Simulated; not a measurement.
# Sn2As: a trial structure relaxed, part 2 of 4

The task: take a trial cell of Sn2As to zero force and stress.

DFT PBE, scalar-relativistic, plane waves, PAW.

**3. A loose first relaxation**

input.yaml: that of step 2 with these lines changed.

```diff
@@ -22 +22,6 @@
   eigenvalues: true
+relax:
+  adjacent_minimum: "off"
+  f_tol: 0.04
+  max_steps: 70
+  cell: { stress_tol: 0.4 }
```

On the command line:

```console
$ dft run input.yaml --threads 1 --pin off --max-ram 2560MiB --backend cpu --events-out ev --progress --plain --runs-dir out
```

The log of the run:

```text
Warning: RAYON_NUM_THREADS=1 ignored (pool sized by the plan → 1); use --threads N
Engine: dft, x86_64-unknown-linux-gnu
Pseudopotentials: kind: paw
Pseudopotential: Sn, paw, valence charge 14, recommended cutoff 420 eV (normal), Sn.paw
Pseudopotential: As, paw, valence charge 15, recommended cutoff 420 eV (normal), As.paw
Functional definition: PBE
  parameter kappa = 0.804
  parameter beta = 0.06672455060314922
  exchange = pbe_x(kappa = kappa, mu = beta*pi^2/3)
  correlation = pbe_c(beta = beta)
Crystal: 3 atoms, lattice volume = 82.676 Å³
Basis set: ecut = 420 eV, 1611 PW (Γ), exchange–correlation on 54×54×80 points (8 copies of the dense FFT grid, shifted against one another)
Bands: 26, of which v1, the nominal top of the filled ones, is band 22 counted from 1 (21 counted from 0)
Symmetry: 16 space group operations
Space group: P4/mmm (ITA 123), of the structure as read, at distance tolerance 4.4e-5 Å
k-points: 18 of 64
Non-local potential: Sn, projectors of the file, l = 0: 2, l = 1: 2, l = 2: 2, l = 3: 2
Non-local potential: As, projectors of the file, l = 0: 2, l = 1: 2, l = 2: 3, l = 3: 1
PAW form: soft (Blöchl's): semilocal exchange-correlation on the pseudo side does not see the compensation charge
PAW one-centre angular grid: Sn, 590 points (default); XC on 64 Gauss nodes
PAW one-centre angular grid: As, 590 points (default); XC on 64 Gauss nodes
Initial density: superposition of atomic densities (neutral atoms: chi_scale 0, normalization atom), corrected by the library's trained network
Initial wavefunctions: pseudopotential atomic-orbital guess
Functional: x = pbe(κ = 0.804, μ = 0.2195149727645171), c = pbe(β = 0.06672455060314922)
SCF iter   1: F=—  HF=-16877.583888 eV  |F-HF|=—  |Δ(HF+E_count)|=         —  Δρ=1.11e-2  dr2=1.45e-1  ethr=1.77e-3  ⟨swp⟩=11.1  Hψ=2944  notcnv=0
preconditioner: auto → LDOS  [metal: Δε(μ)=0.034 eV  Ē_g=20.453 eV  σ=0.100 eV  W_gap=0.19  n_scr=20 (ndim 8)  ℏωp=23.5 eV  f_vac=0.324  D(μ)=3.82/eV (n_scr^D=36)  β→1.0]
SCF iter   2: F=—  HF=-16877.553048 eV  |F-HF|=—  |Δ(HF+E_count)|=   3.08e-2  Δρ=4.24e-3  dr2=1.43e-2  ethr=3.36e-4  ⟨swp⟩=3.3  Hψ=961  notcnv=0  defer=4
SCF iter   3: F=—  HF=-16877.553356 eV  |F-HF|=—  |Δ(HF+E_count)|=   3.08e-4  Δρ=1.10e-3  dr2=1.35e-3  ethr=3.34e-5  ⟨swp⟩=2.9  Hψ=990  notcnv=0  defer=4
SCF iter   4: F=—  HF=-16877.553594 eV  |F-HF|=—  |Δ(HF+E_count)|=   2.38e-4  Δρ=5.55e-4  dr2=4.53e-4  ethr=3.14e-6  ⟨swp⟩=2.3  Hψ=896  notcnv=0  defer=4
SCF iter   5: F=—  HF=-16877.553420 eV  |F-HF|=—  |Δ(HF+E_count)|=   1.73e-4  Δρ=2.24e-4  dr2=5.67e-5  ethr=1.05e-6  ⟨swp⟩=2.8  Hψ=900  notcnv=0  defer=4
SCF iter   6: F=—  HF=-16877.553254 eV  |F-HF|=—  |Δ(HF+E_count)|=   1.66e-4  Δρ=9.37e-5  dr2=1.21e-5  ethr=1.32e-7  ⟨swp⟩=2.3  Hψ=897  notcnv=0  defer=4
SCF iter   7: F=—  HF=-16877.553252 eV  |F-HF|=—  |Δ(HF+E_count)|=   1.83e-6  Δρ=3.39e-5  dr2=9.37e-7  ethr=2.81e-8  ⟨swp⟩=2.8  Hψ=904  notcnv=0  defer=4
SCF iter   8: F=-16877.553252 eV  HF=-16877.553252 eV  |F-HF|=5.97e-8  |Δ(HF+E_count)|=   1.78e-8  Δρ=7.43e-6  dr2=7.36e-8  ethr=2.33e-10  ⟨swp⟩=9.1  Hψ=2798  notcnv=0
SCF 1 converged in 8 iterations: F = -16877.553252 eV  dr2 = 7.36e-8
relax step   1: F+E_penalty+E_count = -16877.55325229 eV  Δ(F+E_penalty+E_count) = +0.000e0 eV  max|allowed force component| = 3.366e-29 eV/Å  Δτ_max = 0.0000 Å  P = +126.143 GPa  Ω = 82.676 Å³  (8 SCF iters, dr2 threshold 1.00e-7 eV, accepted)
Crystal: 3 atoms, lattice volume = 90.919 Å³
Basis set: ecut = 420 eV, 1787 PW (Γ), exchange–correlation on 54×54×80 points (8 copies of the dense FFT grid, shifted against one another)
Initial density: handed on by an earlier stage of this run
Initial wavefunctions: those handed on with the density
iter 1 solved again at ethr=1.24e-4 eV; its pass at ethr=3.10e-3 eV (dr2=5.34e-2 eV) is discarded
SCF iter   1: F=—  HF=-16885.742224 eV  |F-HF|=—  |Δ(HF+E_count)|=         —  Δρ=8.58e-3  dr2=5.38e-2  ethr=1.24e-4  ⟨swp⟩=1.8  Hψ=3389  notcnv=0
preconditioner: auto → LDOS  [insulator: Δε(μ)=0.136 eV  Ē_g=19.870 eV  σ=0.100 eV  W_gap=0.51  n_scr=20 (ndim 8)  ℏωp=22.4 eV  f_vac=0.327  D(μ)=2.16/eV (n_scr^D=14)  ε∞_Penn≈2.3  β→1.0]
SCF iter   2: F=—  HF=-16885.733224 eV  |F-HF|=—  |Δ(HF+E_count)|=   9.00e-3  Δρ=3.33e-3  dr2=9.16e-3  ethr=1.24e-4  ⟨swp⟩=2.7  Hψ=978  notcnv=0
SCF iter   3: F=—  HF=-16885.726992 eV  |F-HF|=—  |Δ(HF+E_count)|=   6.23e-3  Δρ=9.53e-4  dr2=1.12e-3  ethr=2.13e-5  ⟨swp⟩=2.3  Hψ=946  notcnv=0
SCF iter   4: F=—  HF=-16885.726185 eV  |F-HF|=—  |Δ(HF+E_count)|=   8.07e-4  Δρ=3.13e-4  dr2=9.23e-5  ethr=2.59e-6  ⟨swp⟩=2.2  Hψ=887  notcnv=0
SCF iter   5: F=—  HF=-16885.725925 eV  |F-HF|=—  |Δ(HF+E_count)|=   2.60e-4  Δρ=1.09e-4  dr2=1.08e-5  ethr=2.15e-7  ⟨swp⟩=2.4  Hψ=812  notcnv=0
SCF iter   6: F=—  HF=-16885.725925 eV  |F-HF|=—  |Δ(HF+E_count)|=   2.86e-7  Δρ=3.16e-5  dr2=8.87e-7  ethr=2.51e-8  ⟨swp⟩=2.5  Hψ=895  notcnv=0
SCF iter   7: F=-16885.725925 eV  HF=-16885.725925 eV  |F-HF|=4.18e-8  |Δ(HF+E_count)|=   4.19e-7  Δρ=5.96e-6  dr2=3.38e-8  ethr=6.98e-10  ⟨swp⟩=9.1  Hψ=2430  notcnv=0
the search or the solves at the SCF's close seem to have found levels that the self-consistency loop had missed (the run counts 1). By its estimate they hold under 1e-12 electrons; where the run keeps them, the occupations were computed again with them
SCF 2 converged in 7 iterations: F = -16885.725925 eV  dr2 = 3.38e-8
relax step   2: F+E_penalty+E_count = -16885.72592539 eV  Δ(F+E_penalty+E_count) = -8.173e0 eV  max|allowed force component| = 3.340e-29 eV/Å  Δτ_max = 0.0000 Å  P = +86.727 GPa  Ω = 90.919 Å³  energy of the carried Pulay correction = -1.194e-2 eV  (7 SCF iters, dr2 threshold 3.00e-7 eV, accepted)
Crystal: 3 atoms, lattice volume = 99.387 Å³
Basis set: ecut = 420 eV, 1919 PW (Γ), exchange–correlation on 54×54×80 points (8 copies of the dense FFT grid, shifted against one another)
iter 1 solved again at ethr=4.61e-5 eV; its pass at ethr=3.10e-3 eV (dr2=1.98e-2 eV) is discarded
SCF iter   1: F=—  HF=-16891.436821 eV  |F-HF|=—  |Δ(HF+E_count)|=         —  Δρ=5.05e-3  dr2=2.04e-2  ethr=4.61e-5  ⟨swp⟩=2.0  Hψ=3117  notcnv=0
preconditioner: auto → LDOS  [metal: Δε(μ)=0.056 eV  Ē_g=19.029 eV  σ=0.100 eV  W_gap=0.29  n_scr=20 (ndim 8)  ℏωp=21.4 eV  f_vac=0.333  D(μ)=4.48/eV (n_scr^D=36)  β→1.0]
SCF iter   2: F=—  HF=-16891.436393 eV  |F-HF|=—  |Δ(HF+E_count)|=   4.28e-4  Δρ=1.89e-3  dr2=3.75e-3  ethr=4.61e-5  ⟨swp⟩=2.1  Hψ=932  notcnv=0
SCF iter   3: F=—  HF=-16891.436081 eV  |F-HF|=—  |Δ(HF+E_count)|=   3.12e-4  Δρ=1.03e-3  dr2=1.93e-3  ethr=8.72e-6  ⟨swp⟩=2.1  Hψ=864  notcnv=0
SCF iter   4: F=—  HF=-16891.435397 eV  |F-HF|=—  |Δ(HF+E_count)|=   6.84e-4  Δρ=6.58e-4  dr2=6.81e-4  ethr=4.48e-6  ⟨swp⟩=2.1  Hψ=769  notcnv=0
SCF iter   5: F=—  HF=-16891.435208 eV  |F-HF|=—  |Δ(HF+E_count)|=   1.89e-4  Δρ=2.57e-4  dr2=1.40e-4  ethr=1.58e-6  ⟨swp⟩=2.0  Hψ=772  notcnv=0
SCF iter   6: F=—  HF=-16891.434973 eV  |F-HF|=—  |Δ(HF+E_count)|=   2.35e-4  Δρ=7.38e-5  dr2=9.91e-6  ethr=3.25e-7  ⟨swp⟩=2.0  Hψ=869  notcnv=0
SCF iter   7: F=—  HF=-16891.434972 eV  |F-HF|=—  |Δ(HF+E_count)|=   1.11e-6  Δρ=1.59e-5  dr2=4.70e-7  ethr=2.31e-8  ⟨swp⟩=2.1  Hψ=864  notcnv=0
SCF iter   8: F=-16891.434972 eV  HF=-16891.434972 eV  |F-HF|=1.10e-8  |Δ(HF+E_count)|=   1.07e-7  Δρ=3.46e-6  dr2=3.06e-8  ethr=6.98e-10  ⟨swp⟩=8.2  Hψ=2421  notcnv=0
SCF 3 converged in 8 iterations: F = -16891.434972 eV  dr2 = 3.06e-8
relax step   3: F+E_penalty+E_count = -16891.43497233 eV  Δ(F+E_penalty+E_count) = -5.709e0 eV  max|allowed force component| = 8.595e-30 eV/Å  Δτ_max = 0.0000 Å  P = +59.394 GPa  Ω = 99.387 Å³  energy of the carried Pulay correction = -2.319e-2 eV  (8 SCF iters, dr2 threshold 3.00e-7 eV, accepted)
[... from here on, the SCF cycles and remarks between the steps are left out ...]
relax step   4: F+E_penalty+E_count = -16895.66921691 eV  Δ(F+E_penalty+E_count) = -4.234e0 eV  max|allowed force component| = 1.473e-29 eV/Å  Δτ_max = 0.0000 Å  P = +39.754 GPa  Ω = 106.672 Å³  energy of the carried Pulay correction = -3.272e-2 eV  (7 SCF iters, dr2 threshold 3.00e-7 eV, accepted)
relax step   5: F+E_penalty+E_count = -16898.54825793 eV  Δ(F+E_penalty+E_count) = -2.879e0 eV  max|allowed force component| = 1.893e-29 eV/Å  Δτ_max = 0.0000 Å  P = +25.788 GPa  Ω = 115.783 Å³  energy of the carried Pulay correction = -4.322e-2 eV  (6 SCF iters, dr2 threshold 3.00e-7 eV, accepted)
relax step   6: F+E_penalty+E_count = -16900.36605915 eV  Δ(F+E_penalty+E_count) = -1.818e0 eV  max|allowed force component| = 1.670e-29 eV/Å  Δτ_max = 0.0000 Å  P = +13.842 GPa  Ω = 122.674 Å³  energy of the carried Pulay correction = -5.134e-2 eV  (6 SCF iters, dr2 threshold 3.00e-7 eV, accepted)
relax step   7: F+E_penalty+E_count = -16901.21995894 eV  Δ(F+E_penalty+E_count) = -8.539e-1 eV  max|allowed force component| = 1.683e-29 eV/Å  Δτ_max = 0.0000 Å  P = +3.968 GPa  Ω = 129.535 Å³  energy of the carried Pulay correction = -5.900e-2 eV  (6 SCF iters, dr2 threshold 3.00e-7 eV, accepted)
relax step   8: F+E_penalty+E_count = -16901.39817089 eV  Δ(F+E_penalty+E_count) = -1.782e-1 eV  max|allowed force component| = 1.946e-29 eV/Å  Δτ_max = 0.0000 Å  P = -0.078 GPa  Ω = 127.187 Å³  energy of the carried Pulay correction = -5.841e-2 eV  (6 SCF iters, dr2 threshold 3.00e-7 eV, accepted)
relax step   9: F+E_penalty+E_count = -16901.49155991 eV  Δ(F+E_penalty+E_count) = -9.339e-2 eV  max|allowed force component| = 1.578e-29 eV/Å  Δτ_max = 0.0000 Å  P = -1.022 GPa  Ω = 121.296 Å³  energy of the carried Pulay correction = -5.409e-2 eV  (6 SCF iters, dr2 threshold 3.00e-7 eV, accepted)
relax step  10: F+E_penalty+E_count = -16901.59657222 eV  Δ(F+E_penalty+E_count) = -1.050e-1 eV  max|allowed force component| = 9.887e-29 eV/Å  Δτ_max = 0.0000 Å  P = -1.339 GPa  Ω = 114.693 Å³  energy of the carried Pulay correction = -4.864e-2 eV  (6 SCF iters, dr2 threshold 3.00e-7 eV, accepted)
relax step  11: F+E_penalty+E_count = -16901.69004354 eV  Δ(F+E_penalty+E_count) = -9.347e-2 eV  max|allowed force component| = 2.252e-29 eV/Å  Δτ_max = 0.0000 Å  P = -1.357 GPa  Ω = 107.876 Å³  energy of the carried Pulay correction = -4.246e-2 eV  (6 SCF iters, dr2 threshold 3.00e-7 eV, accepted)
relax step  12: F+E_penalty+E_count = -16901.75707657 eV  Δ(F+E_penalty+E_count) = -6.703e-2 eV  max|allowed force component| = 3.155e-30 eV/Å  Δτ_max = 0.0000 Å  P = -0.388 GPa  Ω = 100.422 Å³  energy of the carried Pulay correction = -3.491e-2 eV  (6 SCF iters, dr2 threshold 3.00e-7 eV, accepted)
relax step  13: F+E_penalty+E_count = -16901.88759176 eV  Δ(F+E_penalty+E_count) = -1.305e-1 eV  max|allowed force component| = 1.683e-28 eV/Å  Δτ_max = 0.0000 Å  P = -0.328 GPa  Ω = 93.565 Å³  energy of the carried Pulay correction = -2.744e-2 eV  (7 SCF iters, dr2 threshold 3.00e-7 eV, accepted)
relax step  14: F+E_penalty+E_count = -16902.16362732 eV  Δ(F+E_penalty+E_count) = -2.760e-1 eV  max|allowed force component| = 2.419e-29 eV/Å  Δτ_max = 0.0000 Å  P = -0.323 GPa  Ω = 87.026 Å³  energy of the carried Pulay correction = -1.975e-2 eV  (7 SCF iters, dr2 threshold 3.00e-7 eV, accepted)
relax step  15: F+E_penalty+E_count = -16902.46985047 eV  Δ(F+E_penalty+E_count) = -3.062e-1 eV  max|allowed force component| = 5.095e-29 eV/Å  Δτ_max = 0.0000 Å  P = +0.947 GPa  Ω = 80.496 Å³  energy of the carried Pulay correction = -1.141e-2 eV  (6 SCF iters, dr2 threshold 3.00e-7 eV, accepted)
relax step  16: F+E_penalty+E_count = -16902.46679234 eV  Δ(F+E_penalty+E_count) = +3.058e-3 eV  max|allowed force component| = 2.524e-29 eV/Å  Δτ_max = 0.0000 Å  P = +0.282 GPa  Ω = 79.337 Å³  energy of the carried Pulay correction = -1.007e-2 eV  (5 SCF iters, dr2 threshold 3.00e-7 eV, rejected (line search))
relax step  17: F+E_penalty+E_count = -16902.47874954 eV  Δ(F+E_penalty+E_count) = -8.899e-3 eV  max|allowed force component| = 4.884e-29 eV/Å  Δτ_max = 0.0000 Å  P = +0.027 GPa  Ω = 80.312 Å³  energy of the carried Pulay correction = -1.134e-2 eV  (7 SCF iters, accepted)
relax step  18: F+E_penalty+E_count = -16903.26624716 eV  Δ(F+E_penalty+E_count) = -7.875e-1 eV  max|allowed force component| = 5.042e-29 eV/Å  Δτ_max = 0.0000 Å  P = +10.772 GPa  Ω = 80.312 Å³  stress off target by 1.61e1 GPa  SCF on the basis re-selected at this cell (its energy is not comparable with the rows above)  (7 SCF iters)
relax step  19: F+E_penalty+E_count = -16903.51594179 eV  Δ(F+E_penalty+E_count) = -2.497e-1 eV  max|allowed force component| = 1.023e-29 eV/Å  Δτ_max = 0.0000 Å  P = +7.176 GPa  Ω = 83.547 Å³  energy of the carried Pulay correction = -8.267e-4 eV  (5 SCF iters, dr2 threshold 3.00e-7 eV, accepted)
relax step  20: F+E_penalty+E_count = -16903.73609761 eV  Δ(F+E_penalty+E_count) = -2.202e-1 eV  max|allowed force component| = 8.940e-30 eV/Å  Δτ_max = 0.0000 Å  P = +3.249 GPa  Ω = 88.285 Å³  energy of the carried Pulay correction = -1.987e-3 eV  (6 SCF iters, dr2 threshold 3.00e-7 eV, accepted)
relax step  21: F+E_penalty+E_count = -16903.82418165 eV  Δ(F+E_penalty+E_count) = -8.808e-2 eV  max|allowed force component| = 1.020e-29 eV/Å  Δτ_max = 0.0000 Å  P = +1.031 GPa  Ω = 92.101 Å³  energy of the carried Pulay correction = -2.924e-3 eV  (6 SCF iters, dr2 threshold 3.00e-7 eV, accepted)
relax step  22: F+E_penalty+E_count = -16903.82961013 eV  Δ(F+E_penalty+E_count) = -5.428e-3 eV  max|allowed force component| = 8.546e-30 eV/Å  Δτ_max = 0.0000 Å  P = +0.376 GPa  Ω = 93.438 Å³  energy of the carried Pulay correction = -3.215e-3 eV  (4 SCF iters, dr2 threshold 3.00e-7 eV, accepted)
relax step  23: F+E_penalty+E_count = -16903.83042426 eV  Δ(F+E_penalty+E_count) = -8.141e-4 eV  max|allowed force component| = 8.809e-30 eV/Å  Δτ_max = 0.0000 Å  P = +0.012 GPa  Ω = 94.194 Å³  energy of the carried Pulay correction = -3.374e-3 eV  (4 SCF iters, dr2 threshold 3.00e-7 eV, accepted)
Basis set: ecut = 420 eV, 1839 PW (Γ), exchange–correlation on 80×80×48 points (8 copies of the dense FFT grid, shifted against one another)
iter 1 solved again at ethr=2.04e-7 eV; its pass at ethr=3.10e-3 eV (dr2=8.79e-5 eV) is discarded
SCF iter   1: F=—  HF=-16903.833799 eV  |F-HF|=—  |Δ(HF+E_count)|=         —  Δρ=1.41e-4  dr2=2.61e-6  ethr=2.04e-7  ⟨swp⟩=3.0  Hψ=3175  notcnv=0
preconditioner: auto → LDOS  [metal: Δε(μ)=0.001 eV  Ē_g=17.670 eV  σ=0.100 eV  W_gap=0.00  n_scr=22 (ndim 8)  ℏωp=22.0 eV  f_vac=0.069  D(μ)=1.51/eV (n_scr^D=8)  β→1.0]
SCF iter   2: F=—  HF=-16903.833844 eV  |F-HF|=—  |Δ(HF+E_count)|=   4.52e-5  Δρ=3.51e-5  dr2=6.63e-7  ethr=6.07e-9  ⟨swp⟩=2.0  Hψ=856  notcnv=0
SCF iter   3: F=—  HF=-16903.833844 eV  |F-HF|=—  |Δ(HF+E_count)|=   4.79e-7  Δρ=9.37e-6  dr2=6.63e-8  ethr=1.54e-9  ⟨swp⟩=2.0  Hψ=854  notcnv=0
SCF iter   4: F=—  HF=-16903.833844 eV  |F-HF|=—  |Δ(HF+E_count)|=   2.73e-8  Δρ=2.20e-6  dr2=3.61e-9  ethr=1.54e-10  ⟨swp⟩=2.0  Hψ=854  notcnv=0
SCF iter   5: F=-16903.833844 eV  HF=-16903.833844 eV  |F-HF|=1.38e-10  |Δ(HF+E_count)|=  5.20e-10  Δρ=3.54e-7  dr2=1.44e-10  ethr=4.47e-12  ⟨swp⟩=5.4  Hψ=1787  notcnv=0
SCF 24 converged in 5 iterations: F = -16903.833844 eV  dr2 = 1.44e-10
relax step  24: F+E_penalty+E_count = -16903.83384393 eV  Δ(F+E_penalty+E_count) = -3.420e-3 eV  max|allowed force component| = 8.283e-30 eV/Å  Δτ_max = 0.0000 Å  P = +0.022 GPa  Ω = 94.194 Å³  stress off target by 3.83e-2 GPa  SCF on the basis re-selected at this cell (its energy is not comparable with the rows above)  (5 SCF iters)
basis re-selected at this cell: Δ(F+E_penalty+E_count) = -3.420e-3 eV, ΔP = +0.010 GPa vs the last step (what re-selecting the basis moved, of the pressure what is left beyond the Pulay correction that the steps carried, after the strain that the cell walked since its last selection, with what the two solves' SCF thresholds leave and, on support functions, any second-order correction that the steps lacked; it is no measure of the basis error at this ecutwfc). The dense FFT grid was sized anew with the basis: this SCF ran on 40×40×24 points, the steps before it on 36×36×24, so part of this shift can come from that change (see relax.cell in the input reference). This SCF's stress stands 3.83e-2 GPa from its target on what of the cell is left free (relax.cell.stress_tol is 4.00e-1 GPa) and its largest allowed force component is 8.28e-30 eV/Å (relax.f_tol is 4.00e-2 eV/Å): within both
SCF converged after 5 iterations
Free energy (F): -16903.833844 eV
Harris-Foulkes:  -16903.833844 eV  (|F-HF|=1.38e-10)
Internal energy: -16903.826311 eV  (E = F + TS)
E sigma→0 (E₀):  -16903.830077 eV
Entropy (-TS):   -0.007533 eV (-2.511 meV/atom)
Fermi energy:    7.779305 eV
--- Per-component energies (eV) ---
  E_band       = -516.436443
  E_kinetic    = 473.097085
  E_local      = -4464.426241  (includes V_loc(G=0)·N_el)
  E_nonlocal   = -736.069071
  E_hartree    = 2477.247599
  E_xc         = -843.572346
  E_vxc        = -269.952550  (∫ρ·V_xc dr)
  E_paw        = -10104.732503  (= ΣΔE_a)
  E_vpaw       = -473.581616  (= ΣTr[D̂ρ^β])
  E_aug_tail   = 0.000007  (compensation charges beyond the density's cutoff)
  E_ewald      = -3705.370840
  E_smearing   = -0.007533  (= −TS)
  E_closure    = -0.000000  (closes the sum)
  Σ components = -16903.833844   (vs F -16903.833844, Δ=0.00e0)
--- Forces (eV/Å), atoms counted from 1 ---
  atom   1  Sn    -0.00000000     0.00000000     0.00000000
  atom   2  Sn     0.00000000     0.00000000     0.00000000
  atom   3  As     0.00000000    -0.00000000     0.00000000
  max |Σ_I F_I| component: 1.30e-29 eV/Å
--- Stress (GPa, compression-positive) ---
        0.038295       0.000000       0.000000
        0.000000       0.038295       0.000000
        0.000000       0.000000      -0.010093
  P = ⅓ Tr σ = 0.0222 GPa (0.222 kbar)
--- Band table (eV; the first three rows and the last of 18) ---
  k-point 0: bands = ["-27.7787", "-27.7662", "-27.6907", "-27.6907", "-27.6869", "-14.0133", "-13.9944", "-13.8702", "-13.8439", "-13.8298", "-13.7939", "-13.7471", "-13.7471", "-13.7171", "-13.7171", "-4.4772", "0.3057", "0.9926", "2.9286", "2.9286", "8.0155", "8.0155", "11.0272", "11.4708", "11.8705", "14.6733"]
  k-point 1: bands = ["-27.7782", "-27.7658", "-27.6949", "-27.6949", "-27.6727", "-13.8629", "-13.8359", "-13.8342", "-13.8262", "-13.8104", "-13.8104", "-13.8101", "-13.7881", "-13.7809", "-13.7809", "-3.6731", "1.3217", "1.8987", "3.7136", "3.7136", "6.4204", "8.9758", "8.9758", "10.5963", "10.9684", "12.4399"]
  k-point 2: bands = ["-27.7778", "-27.7654", "-27.6991", "-27.6991", "-27.6585", "-13.8729", "-13.8729", "-13.8518", "-13.8436", "-13.8436", "-13.8280", "-13.8172", "-13.7823", "-13.6568", "-13.6287", "-2.3968", "2.9197", "3.7142", "4.1142", "4.8254", "4.8254", "5.8825", "6.9124", "10.6031", "10.6031", "11.3871"]
  k-point 17: bands = ["-27.7771", "-27.7654", "-27.6990", "-27.6990", "-27.6582", "-13.8781", "-13.8660", "-13.8532", "-13.8379", "-13.8328", "-13.8328", "-13.8071", "-13.8071", "-13.6403", "-13.6403", "-2.1017", "1.9666", "1.9666", "4.2234", "5.0647", "5.0647", "7.5439", "10.0704", "10.0704", "10.9132", "11.2089"]
--- Relaxed structure (22 steps of the walk, 21 accepted, 2 SCFs on fresh bases) ---
  F+E_penalty+E_count = -16903.83384393 eV   max|allowed force component| = 8.283e-30 eV/Å   (the final SCF, on the basis selected at the relaxed cell)
  cell:  # Å, volume = 94.1936 Å³
    - [5.57168289385744, -5.5106538649225396e-33, 0.0]
    - [-5.4258745746929624e-33, 5.57168289385744, 0.0]
    - [0.0, 0.0, 3.0342318816083327]
  atoms:
    - { symbol: Sn, position: [3.341178943244279e-35, 0.5, 0.0] }
    - { symbol: Sn, position: [0.5, -8.840726779693185e-36, 0.0] }
    - { symbol: As, position: [0.5, 0.5, 0.0] }
```

It took 2.4 min on 1 thread of Intel Xeon at 2.50GHz (Skylake/Cascade Lake), shared host; peak memory 0.41 GiB.

The steps of the relaxation:

```
step  energy from step 1 (eV/cell)  largest force component (eV/Å)  pressure (GPa)  volume (Å³)
   1                        0.0000                          0.0000          126.14        82.68
   2                       -8.1727                          0.0000           86.73        90.92
   3                      -13.8817                          0.0000           59.39        99.39
   4                      -18.1160                          0.0000           39.75       106.67
   5                      -20.9950                          0.0000           25.79       115.78
   6                      -22.8128                          0.0000           13.84       122.67
   7                      -23.6667                          0.0000            3.97       129.53
   8                      -23.8449                          0.0000           -0.08       127.19
   9                      -23.9383                          0.0000           -1.02       121.30
  10                      -24.0433                          0.0000           -1.34       114.69
  11                      -24.1368                          0.0000           -1.36       107.88
  12                      -24.2038                          0.0000           -0.39       100.42
  13                      -24.3343                          0.0000           -0.33        93.57
  14                      -24.6104                          0.0000           -0.32        87.03
  15                      -24.9166                          0.0000            0.95        80.50
  16                      -24.9135                          0.0000            0.28        79.34
  17                      -24.9255                          0.0000            0.03        80.31
  18                      -25.7130                          0.0000           10.77        80.31
  19                      -25.9627                          0.0000            7.18        83.55
  20                      -26.1828                          0.0000            3.25        88.28
  21                      -26.2709                          0.0000            1.03        92.10
  22                      -26.2764                          0.0000            0.38        93.44
  23                      -26.2772                          0.0000            0.01        94.19
  24                      -26.2806                          0.0000            0.02        94.19
```

Step 1 is the start. Steps 18, 24 each repeat the geometry before them on a plane-wave basis chosen anew, so the energy can jump there without any move. Step 16 was tried and not accepted.

|  | before | after | change |
| --- | --- | --- | --- |
| a (Å) | 3.835 | 5.572 | +45.3 % |
| b (Å) | 3.835 | 5.572 | +45.3 % |
| c (Å) | 5.620 | 3.034 | -46.0 % |
| volume (Å³/atom) | 27.56 | 31.40 | +13.9 % |
| shortest distance (Å) | 1.918 | 2.786 | +45.3 % |
| space group (0.01 Å) | P4/mmm | P4/mmm | same |

Forces and stress were held to the start's 16 operations: a distortion of lower symmetry was not tested.

(Continued in part 3 of 4.)
